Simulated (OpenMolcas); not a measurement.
# A workflow on C3H9O4P (SMILES O=P(OC)(OC)OC)

We compute the energy (HF/ANO-RCC-MB), then the energy (CASSCF(2,2)/ANO-RCC-VDZ), then the energy along one coordinate (CASPT2(2,2)/ANO-RCC-VDZ), then an energy scan (SC-NEVPT2(2,2)/ANO-RCC-VDZ), then an energy scan (MC-PDFT[tPBE](2,2)/ANO-RCC-VDZ) of C3H9O4P. 

The calculation is run with OpenMolcas 26.06.

### Step 1. The system as given

C3H9O4P: 17 atoms, total charge 0, spin state singlet. SMILES: `O=P(OC)(OC)OC`. The shape is that of a PBE0-D4/def2-TZVP optimisation. This is one conformer, not always the lowest.

Bond lengths: O1–P2 1.457 Å, P2–O3 1.574 Å, O3–C4 1.424 Å, P2–O5 1.579 Å, O5–C6 1.425 Å, P2–O7 1.591 Å, O7–C8 1.426 Å, C4–H9 1.092 Å, C4–H10 1.091 Å, C4–H11 1.089 Å, C6–H12 1.091 Å, C6–H13 1.092 Å, C6–H14 1.088 Å, C8–H15 1.089 Å, C8–H16 1.093 Å, C8–H17 1.091 Å. Some angles: O1–P2–O3 113.2°, O1–P2–O5 117.8°, O1–P2–O7 114.7°, O3–P2–O5 102.0°, O3–P2–O7 106.4°, O5–P2–O7 101.1°, P2–O3–C4 121.4°, P2–O5–C6 118.8°, P2–O7–C8 118.7°, O3–C4–H9 110.8°.

### Step 2. The energy at HF/ANO-RCC-MB (DKH2) (run 1)

The input, mol.xyz:

```xyz
17

O      0.241710    -0.390440     2.068480
P      0.337860    -0.115170     0.641090
O      1.505940    -0.899910    -0.065030
C      1.770940    -0.743630    -1.455030
O      0.623810     1.372590     0.195530
C     -0.194220     2.416220     0.718540
O     -0.983020    -0.434210    -0.187110
C     -1.764600    -1.568850     0.180720
H      0.862400    -0.892080    -2.042970
H      2.176090     0.249760    -1.654230
H      2.506450    -1.501310    -1.719510
H     -0.244580     2.351100     1.806860
H     -1.199730     2.356230     0.296220
H      0.270340     3.355850     0.425450
H     -2.722950    -1.468490    -0.326220
H     -1.276310    -2.491000    -0.144100
H     -1.910120    -1.596660     1.261330
```

The input, step1.inp:

```
* C3H9O4P Hartree-Fock
>>> EXPORT MOLCAS_PRINT=2
&gateway
coord = mol.xyz
basis = ANO-RCC-MB
group = NoSym
&seward
&scf
prorbitals = 0
&localisation
occupied
freeze
pipek-mezey
&localisation
fileorb = $Project.LocOrb
virtual
pipek-mezey
```

On the command line:

```sh
$ export MOLCAS_MEM=1860
$ pymolcas step1.inp > step1.log
```

Standard output (excerpt; [...] marks lines left out):

```text
--- Start Module: gateway ---
[...]
--- Stop Module: gateway /rc=_RC_ALL_IS_WELL_ ---
[...]
      Basis functions           53
[...]
       Convergence after  11 Iterations
[...]
::    Total SCF energy                               -759.4107171692
[...]
      Total spin, S                                     0.0000000000
[...]
      Total electronic charge=   74.000000
      Total            charge=   -0.000000
[...]
      Dipole Moment (debye):
      Origin of the operator (angstrom)=    0.2062   -0.0542    0.3089
                   X= -1.6695E+00               Y=  6.5223E-01               Z= -3.0289E+00           Total=  3.5195E+00
      Quadrupole Moment (debye*angstrom):
[...]
--- Start Module: localisation ---
[...]
--- Stop Module: localisation /rc=_RC_ALL_IS_WELL_ ---
--- Start Module: localisation ---
[...]
--- Stop Module: localisation /rc=_RC_ALL_IS_WELL_ ---
[...]
```

Run time: 11 s. Hardware: 1 thread of Arm Neoverse V1, shared host; peak memory 0.41 GiB.

### Step 3. The energy at CASSCF(2,2)/ANO-RCC-VDZ (DKH2, RICD fitting) (run 2)

mol.xyz is that of step 2.

The input, step2.input:

```
&gateway
 coord=mol.xyz
 basis=ANO-RCC-MB
 group=NoSym

&seward

&rasscf
 fileorb=$CurrDir/step1.LocOrb
 alter=2
 1 26 37
 1 38 53
 spin=1
 nactel=2 0 0
 inactive=36
 ras2=2
 orblisting=Nothing
>>> COPY $Project.RunFile RUNFIL1
>>> COPY $Project.RasOrb INPORB

&gateway
 coord=mol.xyz
 basis=ANO-RCC-VDZ
 group=NoSym
 ricd

&seward
>>> COPY $Project.RunFile RUNFIL2

&expbas

&rasscf
 fileorb=$Project.ExpOrb
 spin=1
 nactel=2 0 0
 inactive=36
 ras2=2
 orblisting=Nothing
 orbappear=Compact
```

On the command line:

```sh
$ export MOLCAS_MEM=1860
$ pymolcas step2.input > step2.log
```

Standard output (excerpt; [...] marks lines left out):

```text
--- Start Module: gateway ---
[...]
      Basis functions           53
[...]
      Number of active orbitals                  2
[...]
      Spin quantum number                      0.0
[...]
      Active orbitals                            2
[...]
      Number of CSFs                             3
[...]
      Number of root(s) required                 1
[...]
      Convergence after 11 iterations
[...]
      printout of CI-coefficients larger than  0.05 for root  1
      energy=    -759.429069
      conf/sym  11     Coeff  Weight
             1  20   0.99452 0.98906
             3  02  -0.10459 0.01094
      Natural orbitals and occupation numbers for root  1
      sym 1:   1.978123   0.021877
      ************************************************************************************************************************
      *                                                    Final results                                                     *
[...]
::    RASSCF root number  1 Total energy:   -759.42906943
[...]
      Basis functions           94
[...]
      Convergence after 15 iterations
[...]
::    RASSCF root number  1 Total energy:   -759.93896906
[...]
      Total electronic charge=   74.000000
      Total            charge=   -0.000000
[...]
```

Wall time 19 s (1 thread of Arm Neoverse V1, shared host); peak memory 0.41 GiB.

### Step 4. An energy scan at CASPT2(2,2)/ANO-RCC-VDZ (DKH2, RICD fitting, ipea shift 0.25 Eh, pt2 variant SS) (run 3)

The input, step3.inp:

```
>>> COPY $CurrDir/step2.RasOrb $Project.RasOrb
>>> ForEach K in (1, 2, 3, 4, 5, 6, 7, 8, 9)

&GATEWAY
  Coord = $CurrDir/point$K.xyz
  Basis = ANO-RCC-VDZ
  Group = NoSym
  RICD

&SEWARD

&RASSCF
  FileOrb = $Project.RasOrb
  Spin = 1
  Nactel = 2 0 0
  Inactive = 36
  Ras2 = 2
  OrbListing = Nothing
  OrbAppear = Compact

&CASPT2
  Imaginary = 0.2
  Frozen = 12
>>> EndDo
```

On the command line:

```sh
$ export MOLCAS_MEM=1860
$ pymolcas step3.inp > step3.log
```

Standard output:

```text
--- Start Module: gateway ---

                                              &GATEWAY

                       available to each process: 1.9 GB of memory, 1 thread

++    Symmetry information:
      ---------------------

                    Character Table for C1

                             E
                    a        1  x, y, xy, Rz, z, xz, Ry, yz, Rx, I
--

++    Basis set information:
      ----------------------

      Basis set label: O.ANO-RCC...3S2P.

      Electronic valence basis set:
      ------------------
      Associated Effective Charge   8.000000 au
      Associated Actual Charge      8.000000 au
      Nuclear Model: Point charge

      Shell  nPrim  nBasis  Cartesian Spherical Contaminant
         s      14       3        X
         p       9       2        X

      Basis set label: P.ANO-RCC...4S3P.

      Electronic valence basis set:
      ------------------
      Associated Effective Charge  15.000000 au
      Associated Actual Charge     15.000000 au
      Nuclear Model: Point charge

      Shell  nPrim  nBasis  Cartesian Spherical Contaminant
         s      17       4        X
         p      12       3        X

      Basis set label: O.ANO-RCC...3S2P.

      Electronic valence basis set:
      ------------------
      Associated Effective Charge   8.000000 au
      Associated Actual Charge      8.000000 au
      Nuclear Model: Point charge

      Shell  nPrim  nBasis  Cartesian Spherical Contaminant
         s      14       3        X
         p       9       2        X

      Basis set label: C.ANO-RCC...3S2P.

      Electronic valence basis set:
      ------------------
      Associated Effective Charge   6.000000 au
      Associated Actual Charge      6.000000 au
      Nuclear Model: Point charge

      Shell  nPrim  nBasis  Cartesian Spherical Contaminant
         s      14       3        X
         p       9       2        X

      Basis set label: O.ANO-RCC...3S2P.

      Electronic valence basis set:
      ------------------
      Associated Effective Charge   8.000000 au
      Associated Actual Charge      8.000000 au
      Nuclear Model: Point charge

      Shell  nPrim  nBasis  Cartesian Spherical Contaminant
         s      14       3        X
         p       9       2        X

      Basis set label: C.ANO-RCC...3S2P.

      Electronic valence basis set:
      ------------------
      Associated Effective Charge   6.000000 au
      Associated Actual Charge      6.000000 au
      Nuclear Model: Point charge

      Shell  nPrim  nBasis  Cartesian Spherical Contaminant
         s      14       3        X
         p       9       2        X

      Basis set label: O.ANO-RCC...3S2P.

      Electronic valence basis set:
      ------------------
      Associated Effective Charge   8.000000 au
      Associated Actual Charge      8.000000 au
      Nuclear Model: Point charge

      Shell  nPrim  nBasis  Cartesian Spherical Contaminant
         s      14       3        X
         p       9       2        X

      Basis set label: C.ANO-RCC...3S2P.

      Electronic valence basis set:
      ------------------
      Associated Effective Charge   6.000000 au
      Associated Actual Charge      6.000000 au
      Nuclear Model: Point charge

      Shell  nPrim  nBasis  Cartesian Spherical Contaminant
         s      14       3        X
         p       9       2        X

      Basis set label: H.ANO-RCC...2S.

      Electronic valence basis set:
      ------------------
      Associated Effective Charge   1.000000 au
      Associated Actual Charge      1.000000 au
      Nuclear Model: Point charge

      Shell  nPrim  nBasis  Cartesian Spherical Contaminant
         s       8       2        X
--

++    Molecular structure info:
      -------------------------

                    ************************************************
                    **** Cartesian Coordinates / bohr, angstrom ****
                    ************************************************

     Center  Label                x              y              z                     x              y              z
        1      O1               0.506940      -0.708235       3.645680              0.268261      -0.374782       1.929211
        2      P2               0.688637      -0.188050       0.948304              0.364411      -0.099512       0.501821
        3      O3               2.895988      -1.670994      -0.386069              1.532491      -0.884252      -0.204299
[... 13 lines of this table left out ...]
       17      H17             -3.559430      -2.987661       2.120388             -1.883569      -1.581002       1.122061

                    *************************************************
                    **** InterNuclear Distances / bohr, angstrom ****
                    *************************************************

     Atom centers         bohr        angstrom
   14 H14       6 C6      2.056785        1.088404
   11 H11       4 C4      2.057116        1.088579
   15 H15       8 C8      2.057542        1.088804
[... 53 lines of this table left out ...]
    8 C8        1 O1      5.662109        2.996259
--

            Nuclear Potential Energy            559.03102070 au

--- Stop Module: gateway /rc=_RC_ALL_IS_WELL_ ---

--- Start Module: seward ---

                                              &SEWARD

                       available to each process: 1.9 GB of memory, 1 thread

[... 140 lines left out ...]
      Note: transformation to natural orbitals
[... 8 lines left out ...]
      Natural orbitals and occupation numbers for root  1
[... 20 lines left out ...]
      Final state energy(ies):
[... 102 lines left out ...]
      Natural orbitals for root   1 are written to the RASORB.1 file
[... 72 lines left out ...]
 Compute H0 matrices for state    1
[... 34 lines left out ...]
      Reference weight:           0.78093
[... 322 lines left out ...]
      Convergence after 13 iterations
[... 12 lines left out ...]
      conf/sym  11     Coeff  Weight
[... 14 lines left out ...]
      RASSCF energy for state  1                   -759.93899202
[... 47 lines left out ...]
      Dipole Moment (debye):
[... 118 lines left out ...]
      Imaginary shift                            0.20
[... 50 lines left out ...]
      Total energy:            -760.7393809413
[... 314 lines left out ...]
                                         RASSCF iterations: Energy and convergence statistics
[... 21 lines left out ...]
      energy=    -759.936757
[... 11 lines left out ...]
++    Final optimization conditions:
[... 17 lines left out ...]
      Von Neumann Entropy (Root   1) =  0.11846
[... 110 lines left out ...]
 ###    WARNING: User changed nr of frozen orbitals.                         ###
[... 88 lines left out ...]
      Reference energy:        -759.9367573665
[... 249 lines left out ...]
      Nuclear repulsion energy =  543.64833289
[... 89 lines left out ...]
      printout of CI-coefficients larger than  0.05 for root  1
[... 9 lines left out ...]
      *                                                    Final results                                                     *
[... 19 lines left out ...]
::    RASSCF root number  1 Total energy:   -759.91078097
[... 99 lines left out ...]
      Spin density orbitals for root   1 are written to the SPDORB.1 file
[... 98 lines left out ...]
  FINAL CASPT2 RESULT:
[... 25 lines left out ...]
::    CASPT2 Root  1     Total energy:   -760.71339302
[... 229 lines left out ...]
      conf/sym  11     Coeff  Weight
[... 14 lines left out ...]
      RASSCF energy for state  1                   -759.86798634
[... 47 lines left out ...]
      Dipole Moment (debye):
[... 118 lines left out ...]
      Imaginary shift                            0.20
[... 50 lines left out ...]
      Total energy:            -760.6700866537
[... 314 lines left out ...]
                                         RASSCF iterations: Energy and convergence statistics
[... 21 lines left out ...]
      energy=    -759.827148
[... 11 lines left out ...]
++    Final optimization conditions:
[... 17 lines left out ...]
      Von Neumann Entropy (Root   1) =  0.61268
[... 111 lines left out ...]
 ###    WARNING: User changed nr of frozen orbitals.                         ###
[... 87 lines left out ...]
      Reference energy:        -759.8271484602
[... 249 lines left out ...]
      Nuclear repulsion energy =  522.34185845
[... 89 lines left out ...]
      printout of CI-coefficients larger than  0.05 for root  1
[... 9 lines left out ...]
      *                                                    Final results                                                     *
[... 19 lines left out ...]
::    RASSCF root number  1 Total energy:   -759.80665169
[... 100 lines left out ...]
      Spin density orbitals for root   1 are written to the SPDORB.1 file
[... 96 lines left out ...]
  FINAL CASPT2 RESULT:
[... 25 lines left out ...]
::    CASPT2 Root  1     Total energy:   -760.58982309
[... 312 lines left out ...]
      Note: transformation to natural orbitals
[... 8 lines left out ...]
      Natural orbitals and occupation numbers for root  1
[... 20 lines left out ...]
      Final state energy(ies):
[... 102 lines left out ...]
      Natural orbitals for root   1 are written to the RASORB.1 file
[... 72 lines left out ...]
 Compute H0 matrices for state    1
[... 32 lines left out ...]
      Reference weight:           0.78012
[... 327 lines left out ...]
      Convergence after 10 iterations
[... 12 lines left out ...]
      conf/sym  11     Coeff  Weight
[... 14 lines left out ...]
      RASSCF energy for state  1                   -759.79773045
[... 47 lines left out ...]
      Dipole Moment (debye):
[... 47 lines left out ...]
      NBO located      0.997 non-bonded electrons on atom P2
      NBO located      0.997 non-bonded electrons on atom P2
      NBO located      0.997 non-bonded electrons on atom P2
      NBO located      0.999 non-bonded electrons on atom O3
      NBO located      1.009 non-bonded electrons on atom O3
      NBO located      0.999 non-bonded electrons on atom C4
      NBO located      0.999 non-bonded electrons on atom O5
      NBO located      1.013 non-bonded electrons on atom O5
      NBO located      0.999 non-bonded electrons on atom C6
      NBO located      0.999 non-bonded electrons on atom O7
      NBO located      0.999 non-bonded electrons on atom C8
      The remaining   25.469 electrons are to be considered as diffuse
--

--

      Average orbitals are written to the RASORB file
      Natural orbitals for root   1 are written to the RASORB.1 file
      Spin density orbitals for root   1 are written to the SPDORB.1 file

--- Stop Module: rasscf /rc=_RC_ALL_IS_WELL_ ---
--- Module rasscf spent 3 seconds ---

--- Start Module: caspt2 ---

                                              &CASPT2

                       available to each process: 1.9 GB of memory, 1 thread

 ###############################################################################
 ###    WARNING: User changed nr of frozen orbitals.                         ###
 ###############################################################################

++    Wave function specifications:
      -----------------------------

      Number of closed shell electrons          48
      Number of electrons in active shells       2
      Max number of holes in RAS1 space          0
      Max number of electrons in RAS3 space      0
      Number of inactive orbitals               24
      Number of active orbitals                  2
      Number of secondary orbitals              56
      Spin quantum number                      0.0
      State symmetry                             1
      Number of CSFs                             3
      Number of CASSCF root(s) available         1
      CASPT2 state passed to geometry opt.       1
      A file JOBMIX will be created
      This is a CASSCF or RASSCF reference function
--

++    Orbital specifications:
      -----------------------

      Symmetry species                           1
                                                 a
      Frozen orbitals                           12
      Inactive orbitals                         24
      Active orbitals                            2
      Secondary orbitals                        56
      Deleted orbitals                           0
      Number of basis functions                 94
--

++    CASPT2 specifications:
      ----------------------

      Type of calculation                        SS-CASPT2
      Fock operator                              state-specific
      IPEA shift                                 0.25
      Real shift                                 0.00
      Imaginary shift                            0.20
      The input orbitals will be transformed to quasi-canonical
--

--------------------------------------------------------------------------------
 Estimated memory requirements:
  POLY3 :                   250070
  RHS:                     1234496
  SIGMA :                  1207600
  PRPCTL:                        0
 Available workspace:    232484812

++ CASPT2 computation for group   1

********************************************************************************
 Multi-State initialization phase begins for group   1
--------------------------------------------------------------------------------
********************************************************************************
 Compute H0 matrices for state    1
--------------------------------------------------------------------------------
--------------------------------------------------------------------------------
 H0 matrices have been computed.

********************************************************************************
  CASPT2 EQUATION SOLUTION
--------------------------------------------------------------------------------

  Total nr of CASPT2 parameters:
   Before reduction:     1137776
   After  reduction:     1126312

 Variance of |WF0>:       2.3089734669

 The contributions to the second order correlation energy in atomic units.
-----------------------------------------------------------------------------------------------------------------------------
  IT.      VJTU        VJTI        ATVX        AIVX        VJAI        BVAT        BJAT        BJAI        TOTAL       RNORM
-----------------------------------------------------------------------------------------------------------------------------
   1     0.000000   -0.000008   -0.000000   -0.004319   -0.009459   -0.000005   -0.040455   -0.715664   -0.769909    0.001740
   2     0.000000   -0.000008   -0.000000   -0.004359   -0.009469   -0.000005   -0.040544   -0.715692   -0.770076    0.000236
   3     0.000000   -0.000008   -0.000000   -0.004361   -0.009468   -0.000005   -0.040546   -0.715690   -0.770076    0.000049
   4     0.000000   -0.000008   -0.000000   -0.004361   -0.009467   -0.000005   -0.040543   -0.715689   -0.770072    0.000004
-----------------------------------------------------------------------------------------------------------------------------

  FINAL CASPT2 RESULT:

      Reference energy:        -759.7977304484
      E2 (Non-variational):      -0.7700717898
      Shift correction:          -0.0045027562
      E2 (Variational):          -0.7745745459
      Total energy:            -760.5723049943
      Residual norm:              0.0000005667
      Reference weight:           0.78062

      Contributions to the CASPT2 correlation energy
      Active & Virtual Only:         -0.0000045817
      One Inactive Excited:          -0.0449035990
      Two Inactive Excited:          -0.7251636090

++ Denominators, etc.
--------------------------------------------------------------------------------------------------------------
 Report on small energy denominators, large coefficients, and large energy contributions.
CASE  SYMM ACTIVE-MIX  NON-ACTIVE INDICES          DENOMINATOR     RHS VALUE       COEFFICIENT     CONTRIBUTION
VJTU     1  Mu1.0001  In1.033                       0.29657528      0.00000101      0.00075236      0.00000000
VJTU     1  Mu1.0001  In1.034                       0.28974814     -0.00000020      0.00139617     -0.00000000
VJTU     1  Mu1.0001  In1.035                       0.27911246     -0.00000034     -0.00260335      0.00000000
VJTU     1  Mu1.0001  In1.036                       0.27279196      0.00000034     -0.00013547     -0.00000000
BJAIP    1  Se1.080 In1.030 Se1.080 In1.030         3.11049297      0.08372146     -0.02680424     -0.00224409
--

   (Skipping property calculation,
    use PROP keyword to activate)
--

  Total CASPT2 energies:
::    CASPT2 Root  1     Total energy:   -760.57230499

  A NEW JOBIPH FILE NAMED 'JOBMIX' IS PREPARED.
********************************************************************************
--- Stop Module: caspt2 /rc=_RC_ALL_IS_WELL_ ---
--- Module caspt2 spent 1 second ---

>>> END FOREACH

.##################.
.# Happy landing! #.
.##################.

    Timing: Wall=80.49 User=72.78 System=7.41
```

It took 81 s on 1 thread of Arm Neoverse V1, shared host; peak memory 0.086 GiB.

The scan, from its lowest point:

| C4–O3 (Å) | energy (kJ/mol) |
| --- | --- |
| 1.281 | 78.3 |
| 1.424 | 0.0 |
| 1.566 | 2.6 |
| 1.780 | 68.2 |
| 2.064 | 181.9 |
| 2.420 | 305.7 |
| 2.847 | 392.7 |
| 3.417 | 427.3 |
| 4.271 | 438.7 |

[end of part 1 of 3]
